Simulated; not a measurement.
# Silver, beta-Sn type under RPBE: structure, energy and stiffness

What does RPBE give for silver in the beta-Sn type structure? We relax it, solve it on a dense k-mesh, then scale the cell to 7 volumes from 88 to 112 % of the relaxed one and try a fit of the equation of state. Spin polarisation is left out. The k-meshes are 13×13×9 for the relaxation; 23×23×11 for the dense run; 15×15×7 for the volumes.

Method: DFT RPBE, plane waves (420 eV) with PAW, scalar-relativistic; PAW files made under PBE, frozen cores solved again for the functional.

## 1. The starting structure

It takes space group I4_1/amd (No. 141, tetragonal). The conventional cell has a = 5.081 Å, b = 5.081 Å, c = 2.774 Å, α = 90.00°, β = 90.00°, γ = 90.00°. Ag (site symmetry -4m2) is surrounded by 6 Ag at 2.63 to 2.77 Å.

Coordinates:

```cif
data_structure
_symmetry_space_group_name_H-M 'P 1'
_symmetry_Int_Tables_number 1
_cell_length_a 3.8516
_cell_length_b 3.8516
_cell_length_c 3.8516
_cell_angle_alpha 97.454
_cell_angle_beta 97.454
_cell_angle_gamma 137.779
_cell_volume 35.82
loop_
_atom_site_label
_atom_site_type_symbol
_atom_site_fract_x
_atom_site_fract_y
_atom_site_fract_z
_atom_site_occupancy
Ag1 Ag 0.00000 0.00000 0.00000 1
Ag2 Ag 0.75000 0.25000 0.50000 1
```

## 2. Relaxing cell and atoms

File input.yaml:

```yaml
crystal:
  lattice:
    - [-2.5407104621, 2.5407104621, 1.3872279123]
    - [2.5407104621, -2.5407104621, 1.3872279123]
    - [2.5407104621, 2.5407104621, -1.3872279123]
  atoms:
    - { symbol: Ag, position: [0.0, 0.0, 0.0] }
    - { symbol: Ag, position: [0.75, 0.25, 0.5] }
hamiltonian:
  xc: rpbe
  pseudopotentials:
    kind: paw
    paw:
      Ag: "pseudopotentials/Ag.paw"
basis:
  ecutwfc: 420
  fft_grid_basis: typed
kpoints:
  mp_grid: { grid: [13, 13, 9], shift: [0, 0, 0] }
magnetization:
  spin_polarized: false
scf:
  occupations: { method: fermi_dirac, width: 0.1 }
relax:
  max_steps: 60
  f_tol: 0.01
  cell: {}
```

The program printed:

```text
Warning: crystal.symmetry: narrowed to the stabiliser of the k-point mesh — unitary ops 16 → 4; excluded 12 operations that carry a point of the 13×13×9 mesh (shift [0, 0, 0]) off the mesh (the run samples exactly the mesh kpoints.mp_grid names, as under crystal.symmetry.detect: false, and its converged state has the mesh's symmetry, not the crystal's; ε∞, the Born charges and the force constants of a linear response (`dielectric:` by the response, `phonons.method: dfpt`) are averaged over those of the crystal's operations that the state keeps within a tolerance, where `mesh_tensors`, `unaveraged_element` or `gamma_mean_max_change_ev_ang2` stands beside them; a row that `dielectric.field_direction` solves alone is averaged likewise, with nothing beside; a Γ-centred mesh of equal divisions is mapped onto itself by every operation and keeps the whole group, as does a half-shifted one under kpoints.further_shifts: images)
Warning: RAYON_NUM_THREADS=2 ignored (pool sized by the plan → 2); use --threads N
Engine: dft, aarch64-unknown-linux-gnu
Pseudopotentials: kind: paw
Pseudopotential: Ag, paw, valence charge 19, recommended cutoff 420 eV (normal), <dir>
Functional definition: RPBE
  parameter kappa = 0.804
  parameter beta = 0.06672455060314922
  exchange = rpbe_x(kappa = kappa, mu = beta*pi^2/3)
  correlation = pbe_c(beta = beta)
Crystal: 2 atoms, lattice volume = 35.819 Å³
Basis set: ecut = 420 eV, 725 PW (Γ), exchange–correlation on 54×54×54 points (8 copies of the dense FFT grid, shifted against one another)
Bands: 23, of which v1, the nominal top of the filled ones, is band 19 counted from 1 (18 counted from 0)
Symmetry: 4 space group operations
k-points: 413 of 1521
Non-local potential: Ag, projectors of the file, l = 0: 3, l = 1: 2, l = 2: 2, l = 3: 1
PAW form: soft (Blöchl's): semilocal exchange-correlation on the pseudo side does not see the compensation charge
PAW frozen core: Ag, regenerated for the run's functional, and the local potential with it (the file was generated under x = pbe(κ = 0.804, μ = 0.2195149727645171), c = pbe(β = 0.06672455060314922))
PAW one-centre angular grid: Ag, 590 points (default); XC on 64 Gauss nodes
Initial density: superposition of atomic densities (neutral atoms: chi_scale 0, normalization atom), corrected by the library's trained network
Initial wavefunctions: pseudopotential atomic-orbital guess
Functional: x = rpbe, c = pbe(β = 0.06672455060314922)
SCF iter   1: F=—  HF=-15196.438601 eV  |F-HF|=—  |Δ(HF+E_count)|=         —  Δρ=4.34e-3  dr2=5.64e-3  ethr=1.77e-3  ⟨swp⟩=4.7  Hψ=35175  notcnv=0
preconditioner: auto → Kerker (q_TF=auto, 2.755 Å⁻¹)  [metal: Δε(μ)=0.008 eV  Ē_g=10.918 eV  σ=0.100 eV  W_gap=0.02  n_scr=16 (ndim 8)  ℏωp=29.1 eV  f_vac=0.000  D(μ)=0.50/eV (n_scr^D=0)]
SCF iter   2: F=—  HF=-15196.438199 eV  |F-HF|=—  |Δ(HF+E_count)|=   4.02e-4  Δρ=1.57e-3  dr2=5.32e-4  ethr=1.48e-5  ⟨swp⟩=2.6  Hψ=17693  notcnv=0
SCF iter   3: F=—  HF=-15196.438210 eV  |F-HF|=—  |Δ(HF+E_count)|=   1.06e-5  Δρ=6.38e-4  dr2=6.08e-5  ethr=1.40e-6  ⟨swp⟩=2.4  Hψ=12784  notcnv=0
SCF iter   4: F=—  HF=-15196.438224 eV  |F-HF|=—  |Δ(HF+E_count)|=   1.41e-5  Δρ=7.78e-5  dr2=1.21e-6  ethr=1.60e-7  ⟨swp⟩=2.3  Hψ=15266  notcnv=0
SCF iter   5: F=—  HF=-15196.438224 eV  |F-HF|=—  |Δ(HF+E_count)|=   4.70e-7  Δρ=1.95e-5  dr2=1.24e-7  ethr=3.18e-9  ⟨swp⟩=2.1  Hψ=14587  notcnv=0
SCF iter   6: F=-15196.438224 eV  HF=-15196.438224 eV  |F-HF|=1.36e-9  |Δ(HF+E_count)|=   1.89e-9  Δρ=3.49e-6  dr2=3.85e-9  ethr=2.63e-10  ⟨swp⟩=4.0  Hψ=30944  notcnv=0
SCF 1 converged in 6 iterations: F = -15196.438224 eV  dr2 = 3.85e-9
relax step   1: F+E_penalty+E_count = -15196.43822444 eV  Δ(F+E_penalty+E_count) = +0.000e0 eV  max|allowed force component| = 2.667e-5 eV/Å  Δτ_max = 0.0000 Å  P = +13.610 GPa  Ω = 35.819 Å³  (6 SCF iters, dr2 threshold 1.00e-7 eV, accepted)
[... from here on, the SCF cycles and remarks between the steps are left out ...]
relax step   2: F+E_penalty+E_count = -15196.65089287 eV  Δ(F+E_penalty+E_count) = -2.127e-1 eV  max|allowed force component| = 7.700e-4 eV/Å  Δτ_max = 0.0001 Å  P = +1.640 GPa  Ω = 40.517 Å³  energy of the carried Pulay correction = -2.267e-3 eV  (7 SCF iters, dr2 threshold 2.00e-7 eV, accepted)
relax step   3: F+E_penalty+E_count = -15196.65935590 eV  Δ(F+E_penalty+E_count) = -8.463e-3 eV  max|allowed force component| = 1.390e-3 eV/Å  Δτ_max = 0.0008 Å  P = +0.476 GPa  Ω = 41.236 Å³  energy of the carried Pulay correction = -2.588e-3 eV  (5 SCF iters, dr2 threshold 2.00e-7 eV, accepted)
relax step   4: F+E_penalty+E_count = -15196.66365163 eV  Δ(F+E_penalty+E_count) = -4.296e-3 eV  max|allowed force component| = 1.952e-2 eV/Å  Δτ_max = 0.0194 Å  P = -0.551 GPa  Ω = 41.876 Å³  energy of the carried Pulay correction = -2.877e-3 eV  (6 SCF iters, dr2 threshold 2.00e-7 eV, accepted)
relax step   5: F+E_penalty+E_count = -15196.67335171 eV  Δ(F+E_penalty+E_count) = -9.700e-3 eV  max|allowed force component| = 2.887e-2 eV/Å  Δτ_max = 0.0253 Å  P = -1.179 GPa  Ω = 41.927 Å³  energy of the carried Pulay correction = -2.907e-3 eV  (6 SCF iters, dr2 threshold 2.00e-7 eV, accepted)
relax step   6: F+E_penalty+E_count = -15196.68706658 eV  Δ(F+E_penalty+E_count) = -1.371e-2 eV  max|allowed force component| = 3.874e-2 eV/Å  Δτ_max = 0.0269 Å  P = -1.912 GPa  Ω = 41.505 Å³  energy of the carried Pulay correction = -2.735e-3 eV  (6 SCF iters, dr2 threshold 2.00e-7 eV, accepted)
relax step   7: F+E_penalty+E_count = -15196.69624163 eV  Δ(F+E_penalty+E_count) = -9.175e-3 eV  max|allowed force component| = 3.768e-2 eV/Å  Δτ_max = 0.0198 Å  P = +1.207 GPa  Ω = 39.521 Å³  energy of the carried Pulay correction = -1.827e-3 eV  (6 SCF iters, dr2 threshold 2.00e-7 eV, accepted)
relax step   8: F+E_penalty+E_count = -15196.71267099 eV  Δ(F+E_penalty+E_count) = -1.643e-2 eV  max|allowed force component| = 1.784e-2 eV/Å  Δτ_max = 0.0112 Å  P = -0.344 GPa  Ω = 39.762 Å³  energy of the carried Pulay correction = -1.951e-3 eV  (5 SCF iters, dr2 threshold 2.00e-7 eV, accepted)
relax step   9: F+E_penalty+E_count = -15196.73105986 eV  Δ(F+E_penalty+E_count) = -1.839e-2 eV  max|allowed force component| = 3.112e-2 eV/Å  Δτ_max = 0.0055 Å  P = -0.986 GPa  Ω = 39.491 Å³  energy of the carried Pulay correction = -1.836e-3 eV  (5 SCF iters, dr2 threshold 2.00e-7 eV, accepted)
relax step  10: F+E_penalty+E_count = -15196.75659016 eV  Δ(F+E_penalty+E_count) = -2.553e-2 eV  max|allowed force component| = 4.280e-2 eV/Å  Δτ_max = 0.0051 Å  P = -1.747 GPa  Ω = 38.722 Å³  energy of the carried Pulay correction = -1.485e-3 eV  (6 SCF iters, dr2 threshold 2.00e-7 eV, accepted)
relax step  11: F+E_penalty+E_count = -15196.78621702 eV  Δ(F+E_penalty+E_count) = -2.963e-2 eV  max|allowed force component| = 5.073e-2 eV/Å  Δτ_max = 0.0136 Å  P = -0.180 GPa  Ω = 37.361 Å³  energy of the carried Pulay correction = -8.125e-4 eV  (6 SCF iters, dr2 threshold 2.00e-7 eV, accepted)
relax step  12: F+E_penalty+E_count = -15196.79685255 eV  Δ(F+E_penalty+E_count) = -1.064e-2 eV  max|allowed force component| = 4.325e-3 eV/Å  Δτ_max = 0.0662 Å  P = +0.114 GPa  Ω = 37.231 Å³  energy of the carried Pulay correction = -7.376e-4 eV  (6 SCF iters, dr2 threshold 2.00e-7 eV, accepted)
relax step  13: F+E_penalty+E_count = -15196.79702823 eV  Δ(F+E_penalty+E_count) = -1.757e-4 eV  max|allowed force component| = 1.661e-3 eV/Å  Δτ_max = 0.0079 Å  P = -0.034 GPa  Ω = 37.248 Å³  energy of the carried Pulay correction = -7.462e-4 eV  (4 SCF iters, dr2 threshold 1.65e-7 eV, accepted)
relax step  14: F+E_penalty+E_count = -15196.77046173 eV  Δ(F+E_penalty+E_count) = +2.657e-2 eV  max|allowed force component| = 1.525e-1 eV/Å  Δτ_max = 0.0835 Å  P = +1.547 GPa  Ω = 37.621 Å³  energy of the carried Pulay correction = -9.091e-4 eV  (7 SCF iters, dr2 threshold 2.87e-8 eV, rejected (line search))
relax step  15: F+E_penalty+E_count = -15196.79704639 eV  Δ(F+E_penalty+E_count) = -1.816e-5 eV  max|allowed force component| = 2.527e-4 eV/Å  Δτ_max = 0.0026 Å  P = +0.003 GPa  Ω = 37.249 Å³  energy of the carried Pulay correction = -7.464e-4 eV  (9 SCF iters, accepted)
relax step  16: F+E_penalty+E_count = -15196.88102022 eV  Δ(F+E_penalty+E_count) = -8.397e-2 eV  max|allowed force component| = 2.408e-4 eV/Å  Δτ_max = 0.0000 Å  P = +3.439 GPa  Ω = 37.249 Å³  stress off target by 9.35e0 GPa  SCF on the basis re-selected at this cell (its energy is not comparable with the rows above)  (8 SCF iters)
relax step  17: F+E_penalty+E_count = -15196.92100029 eV  Δ(F+E_penalty+E_count) = -3.998e-2 eV  max|allowed force component| = 6.335e-4 eV/Å  Δτ_max = 0.0003 Å  P = +2.763 GPa  Ω = 37.281 Å³  energy of the carried Pulay correction = -3.940e-5 eV  (4 SCF iters, dr2 threshold 2.00e-7 eV, accepted)
relax step  18: F+E_penalty+E_count = -15196.96768486 eV  Δ(F+E_penalty+E_count) = -4.668e-2 eV  max|allowed force component| = 3.762e-4 eV/Å  Δτ_max = 0.0008 Å  P = +1.328 GPa  Ω = 37.645 Å³  energy of the carried Pulay correction = -2.342e-4 eV  (5 SCF iters, dr2 threshold 2.00e-7 eV, accepted)
relax step  19: F+E_penalty+E_count = -15197.01182025 eV  Δ(F+E_penalty+E_count) = -4.414e-2 eV  max|allowed force component| = 4.161e-3 eV/Å  Δτ_max = 0.0028 Å  P = +2.335 GPa  Ω = 36.808 Å³  energy of the carried Pulay correction = +8.403e-5 eV  (5 SCF iters, dr2 threshold 2.00e-7 eV, accepted)
relax step  20: F+E_penalty+E_count = -15197.02073573 eV  Δ(F+E_penalty+E_count) = -8.915e-3 eV  max|allowed force component| = 5.528e-3 eV/Å  Δτ_max = 0.0097 Å  P = -1.483 GPa  Ω = 38.691 Å³  energy of the carried Pulay correction = -7.697e-4 eV  (6 SCF iters, dr2 threshold 2.00e-7 eV, accepted)
relax step  21: F+E_penalty+E_count = -15197.02539804 eV  Δ(F+E_penalty+E_count) = -4.662e-3 eV  max|allowed force component| = 1.385e-3 eV/Å  Δτ_max = 0.0049 Å  P = +0.017 GPa  Ω = 37.860 Å³  energy of the carried Pulay correction = -4.148e-4 eV  (5 SCF iters, dr2 threshold 2.00e-7 eV, accepted)
relax step  22: F+E_penalty+E_count = -15197.02544005 eV  Δ(F+E_penalty+E_count) = -4.201e-5 eV  max|allowed force component| = 6.930e-4 eV/Å  Δτ_max = 0.0048 Å  P = -0.003 GPa  Ω = 37.869 Å³  energy of the carried Pulay correction = -4.180e-4 eV  (5 SCF iters, dr2 threshold 9.15e-9 eV, accepted)
relax step  23: F+E_penalty+E_count = -15197.02547846 eV  Δ(F+E_penalty+E_count) = -3.842e-5 eV  max|allowed force component| = 6.407e-4 eV/Å  Δτ_max = 0.0026 Å  P = -0.001 GPa  Ω = 37.867 Å³  energy of the carried Pulay correction = -4.170e-4 eV  (4 SCF iters, dr2 threshold 1.07e-8 eV, accepted)
relax step  24: F+E_penalty+E_count = -15197.02576696 eV  Δ(F+E_penalty+E_count) = -2.885e-4 eV  max|allowed force component| = 3.984e-3 eV/Å  Δτ_max = 0.0078 Å  P = +0.008 GPa  Ω = 37.854 Å³  energy of the carried Pulay correction = -4.115e-4 eV  (5 SCF iters, dr2 threshold 1.98e-8 eV, accepted)
relax step  25: F+E_penalty+E_count = -15197.02690327 eV  Δ(F+E_penalty+E_count) = -1.136e-3 eV  max|allowed force component| = 1.079e-2 eV/Å  Δτ_max = 0.0151 Å  P = +0.009 GPa  Ω = 37.832 Å³  energy of the carried Pulay correction = -4.013e-4 eV  (5 SCF iters, dr2 threshold 6.99e-8 eV, accepted)
relax step  26: F+E_penalty+E_count = -15197.03144896 eV  Δ(F+E_penalty+E_count) = -4.546e-3 eV  max|allowed force component| = 1.870e-2 eV/Å  Δτ_max = 0.0346 Å  P = -0.029 GPa  Ω = 37.782 Å³  energy of the carried Pulay correction = -3.780e-4 eV  (5 SCF iters, dr2 threshold 2.00e-7 eV, accepted)
relax step  27: F+E_penalty+E_count = -15197.04694972 eV  Δ(F+E_penalty+E_count) = -1.550e-2 eV  max|allowed force component| = 2.771e-2 eV/Å  Δτ_max = 0.0721 Å  P = -0.162 GPa  Ω = 37.600 Å³  energy of the carried Pulay correction = -2.947e-4 eV  (6 SCF iters, dr2 threshold 2.00e-7 eV, accepted)
relax step  28: F+E_penalty+E_count = -15197.06146057 eV  Δ(F+E_penalty+E_count) = -1.451e-2 eV  max|allowed force component| = 1.724e-2 eV/Å  Δτ_max = 0.0830 Å  P = -0.205 GPa  Ω = 37.217 Å³  energy of the carried Pulay correction = -1.196e-4 eV  (6 SCF iters, dr2 threshold 2.00e-7 eV, accepted)
relax step  29: F+E_penalty+E_count = -15197.06235879 eV  Δ(F+E_penalty+E_count) = -8.982e-4 eV  max|allowed force component| = 2.664e-3 eV/Å  Δτ_max = 0.0302 Å  P = +0.002 GPa  Ω = 37.070 Å³  energy of the carried Pulay correction = -5.182e-5 eV  (5 SCF iters, dr2 threshold 2.00e-7 eV, accepted)
relax step  30: F+E_penalty+E_count = -15197.06239205 eV  Δ(F+E_penalty+E_count) = -3.326e-5 eV  max|allowed force component| = 1.586e-4 eV/Å  Δτ_max = 0.0005 Å  P = -0.021 GPa  Ω = 37.061 Å³  energy of the carried Pulay correction = -4.771e-5 eV  (4 SCF iters, dr2 threshold 3.35e-8 eV, accepted)
relax step  31: F+E_penalty+E_count = -15197.07779069 eV  Δ(F+E_penalty+E_count) = -1.540e-2 eV  max|allowed force component| = 2.410e-3 eV/Å  Δτ_max = 0.0000 Å  P = +0.838 GPa  Ω = 37.061 Å³  stress off target by 2.40e0 GPa  SCF on the basis re-selected at this cell (its energy is not comparable with the rows above)  (7 SCF iters)
relax step  32: F+E_penalty+E_count = -15197.08782116 eV  Δ(F+E_penalty+E_count) = -1.003e-2 eV  max|allowed force component| = 1.443e-3 eV/Å  Δτ_max = 0.0234 Å  P = +0.144 GPa  Ω = 37.339 Å³  energy of the carried Pulay correction = -1.214e-4 eV  (5 SCF iters, dr2 threshold 2.00e-7 eV, accepted)
relax step  33: F+E_penalty+E_count = -15197.08981023 eV  Δ(F+E_penalty+E_count) = -1.989e-3 eV  max|allowed force component| = 1.562e-2 eV/Å  Δτ_max = 0.0406 Å  P = +0.356 GPa  Ω = 37.230 Å³  energy of the carried Pulay correction = -8.004e-5 eV  (5 SCF iters, dr2 threshold 2.00e-7 eV, accepted)
relax step  34: F+E_penalty+E_count = -15197.09112408 eV  Δ(F+E_penalty+E_count) = -1.314e-3 eV  max|allowed force component| = 8.396e-4 eV/Å  Δτ_max = 0.0234 Å  P = -0.001 GPa  Ω = 37.400 Å³  energy of the carried Pulay correction = -1.502e-4 eV  (5 SCF iters, dr2 threshold 2.00e-7 eV, accepted)
relax step  35: F+E_penalty+E_count = -15197.09113817 eV  Δ(F+E_penalty+E_count) = -1.409e-5 eV  max|allowed force component| = 1.407e-4 eV/Å  Δτ_max = 0.0015 Å  P = -0.001 GPa  Ω = 37.400 Å³  energy of the carried Pulay correction = -1.500e-4 eV  (4 SCF iters, dr2 threshold 1.44e-8 eV, accepted)
relax step  36: F+E_penalty+E_count = -15197.09117356 eV  Δ(F+E_penalty+E_count) = -3.539e-5 eV  max|allowed force component| = 1.365e-4 eV/Å  Δτ_max = 0.0000 Å  P = -0.009 GPa  Ω = 37.400 Å³  stress off target by 2.50e-2 GPa  SCF on the basis re-selected at this cell (its energy is not comparable with the rows above)  (6 SCF iters)
basis re-selected at this cell: Δ(F+E_penalty+E_count) = -3.539e-5 eV, ΔP = -0.007 GPa vs the last step (what re-selecting the basis moved, of the pressure what is left beyond the Pulay correction that the steps carried, after the strain that the cell walked since its last selection, with what the two solves' SCF thresholds leave and, on support functions, any second-order correction that the steps lacked; it is no measure of the basis error at this ecutwfc). This SCF's stress stands 2.50e-2 GPa from its target on what of the cell is left free (relax.cell.stress_tol is 5.00e-2 GPa) and its largest allowed force component is 1.37e-4 eV/Å (relax.f_tol is 1.00e-2 eV/Å): within both
SCF converged after 6 iterations
Free energy (F): -15197.091174 eV
Harris-Foulkes:  -15197.091174 eV  (|F-HF|=1.82e-12)
Internal energy: -15197.074903 eV  (E = F + TS)
E sigma→0 (E₀):  -15197.083038 eV
Entropy (-TS):   -0.016270 eV (-8.135 meV/atom)
Fermi energy:    15.596435 eV
--- Per-component energies (eV) ---
  E_band       = -529.791490
  E_kinetic    = 1053.254620
  E_local      = -4675.498732  (includes V_loc(G=0)·N_el)
  E_nonlocal   = 158.605610
  E_hartree    = 2112.609752
  E_xc         = -369.355186
  E_vxc        = -468.342667  (∫ρ·V_xc dr)
  E_paw        = -7820.330378  (= ΣΔE_a)
  E_vpaw       = -823.030445  (= ΣTr[D̂ρ^β])
  E_aug_tail   = 0.000651  (compensation charges beyond the density's cutoff)
  E_ewald      = -5656.139971
  E_core_change = -0.221269  (= ΣΔE_core)
  E_smearing   = -0.016270  (= −TS)
  E_closure    = 0.000000  (closes the sum)
  Σ components = -15197.091174   (vs F -15197.091174, Δ=0.00e0)
--- Forces (eV/Å), atoms counted from 1 ---
  atom   1  Ag    -0.00013652     0.00013652    -0.00000000
  atom   2  Ag     0.00013652    -0.00013652     0.00000000
  max |Σ_I F_I| component: 0.00e0 eV/Å
--- Stress (GPa, compression-positive) ---
       -0.010163      -0.011171       0.005940
       -0.011171      -0.010163       0.005940
        0.005940       0.005940      -0.005761
  P = ⅓ Tr σ = -0.0087 GPa (-0.087 kbar)
--- Relaxed structure (33 steps of the walk, 32 accepted, 3 SCFs on fresh bases) ---
  F+E_penalty+E_count = -15197.09117356 eV   max|allowed force component| = 1.365e-4 eV/Å   (the final SCF, on the basis selected at the relaxed cell)
  cell:  # Å, volume = 37.3996 Å³
    - [-1.9910632916485904, 1.6359621966604967, 1.4599677214876317]
    - [1.6359621966604967, -1.9910632916485904, 1.4599677214876317]
    - [3.788008806365637, 3.788008806365637, -2.110336027329725]
  atoms:
    - { symbol: Ag, position: [-0.041535775701938456, 0.041535775701938456, 0.0] }
    - { symbol: Ag, position: [0.7915357757019384, 0.20846422429806155, 0.4999999999999999] }
```

Wall time 3.1 min (2 threads of Arm Neoverse V2, shared host); peak memory 0.63 GiB.

Relaxation path:

```
step  energy change (meV/atom)  largest force (eV/Å)  pressure (GPa)  volume (Å³/atom)  accepted
   1                      0.00                0.0000           13.61            17.910       yes
   3                   -110.57                0.0014            0.48            20.618       yes
   5                   -117.56                0.0289           -1.18            20.964       yes
   7                   -129.01                0.0377            1.21            19.761       yes
   9                   -146.42                0.0311           -0.99            19.745       yes
  11                   -174.00                0.0507           -0.18            18.680       yes
  13                   -179.40                0.0017           -0.03            18.624       yes
  15                   -179.41                0.0003            0.00            18.625       yes
  17                   -241.39                0.0006            2.76            18.640       yes
  19                   -286.80                0.0042            2.34            18.404       yes
  21                   -293.59                0.0014            0.02            18.930       yes
  23                   -293.63                0.0006            0.00            18.933       yes
  25                   -294.34                0.0108            0.01            18.916       yes
  27                   -304.36                0.0277           -0.16            18.800       yes
  29                   -312.07                0.0027            0.00            18.535       yes
  31                   -319.78                0.0024            0.84            18.530       yes
  33                   -325.79                0.0156            0.36            18.615       yes
  35                   -326.46                0.0001            0.00            18.700       yes
  36                   -326.47                0.0001           -0.01            18.700       yes
```

Steps that repeat a cell are solved on a basis chosen anew, so their changes of energy are no gain of the relaxation.

Changes in the cell that was computed:

|  | before | after | change |
| --- | --- | --- | --- |
| a (Å) | 3.852 | 2.962 | -23.1 % |
| b (Å) | 3.852 | 2.962 | -23.1 % |
| c (Å) | 3.852 | 5.758 | +49.5 % |
| α (°) | 97.45 | 105.04 | +7.8 % |
| β (°) | 97.45 | 105.04 | +7.8 % |
| γ (°) | 137.78 | 119.98 | -12.9 % |
| volume (Å³/atom) | 17.910 | 18.700 | +4.4 % |
| shortest distance (Å) | 2.634 | 2.962 | +12.5 % |
| space group (spins left aside) | I4_1/amd | C2/c | changed |

[end of part 1 of 2]
